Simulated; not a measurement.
# Na4CO4: the cost of one run

Method: DFT PBE, scalar-relativistic, plane waves, PAW.

## (1) The starting structure

The structure is trigonal, space group R3m (No. 160). Conventional cell: a = 6.257 Å, b = 6.257 Å, c = 11.715 Å, α = 90.00°, β = 90.00°, γ = 120.00°. Na (site symmetry m) has 3 O at 2.16 to 2.22 Å as nearest neighbours. Na (site symmetry 3m) is surrounded by 3 O at 2.45 Å and 1 C at 2.54 Å. C (site symmetry 3m) is surrounded by 4 O at 1.37 to 1.45 Å. O (site symmetry 3m) has 1 C at 1.37 Å as nearest neighbours. Around O (site symmetry m) lie 1 C at 1.45 Å.

Coordinates:

```
Na C O
1.0
     3.12827    1.80611    3.90497
    -3.12827    1.80611    3.90497
     0.00000   -3.61222    3.90497
Na C O
4 1 4
Direct
  0.57323 0.05545 0.57323
  0.57323 0.57323 0.05545
  0.05545 0.57323 0.57323
  0.17714 0.17714 0.17714
  0.96020 0.96020 0.96020
  0.84309 0.84309 0.84309
  0.75247 0.12841 0.12841
  0.12841 0.12841 0.75247
  0.12841 0.75247 0.12841
```

(A quick probe on a coarse mesh, which set the mesh and smearing, is not shown.)

## (3) Relaxing cell and atoms

input.yaml

```yaml
crystal:
  lattice:
    - [3.1282748938, 1.806110352, 3.9049746373]
    - [-3.1282748938, 1.806110352, 3.9049746373]
    - [0.0, -3.612220704, 3.9049746373]
  atoms:
    - { symbol: Na, position: [0.573234, 0.055448, 0.573234] }
    - { symbol: Na, position: [0.573234, 0.573234, 0.055448] }
    - { symbol: Na, position: [0.055448, 0.573234, 0.573234] }
    - { symbol: Na, position: [0.177139, 0.177139, 0.177139] }
    - { symbol: C, position: [0.960203, 0.960203, 0.960203] }
    - { symbol: O, position: [0.843087, 0.843087, 0.843087] }
    - { symbol: O, position: [0.752469, 0.128412, 0.128412] }
    - { symbol: O, position: [0.128412, 0.128412, 0.752469] }
    - { symbol: O, position: [0.128412, 0.752469, 0.128412] }
basis:
  ecutwfc: 420
kpoints:
  mp_grid: { grid: [6, 6, 6] }
hamiltonian:
  xc: pbe
scf:
  occupations: { method: gaussian, width: 0.02 }
output:
  forces: true
  stress: true
  eigenvalues: true
relax:
  adjacent_minimum: "off"
  f_tol: 0.01
  max_steps: 80
  cell: { stress_tol: 0.05 }
```

Started as:

```
$ dft run input.yaml --threads 1 --pin off --max-ram 2560MiB --backend cpu --events-out ev --progress --plain --runs-dir out
```

What time and memory should one allow on 1 thread of Arm Neoverse V2, shared host?

About 75 s, with a peak of 0.4 GiB.
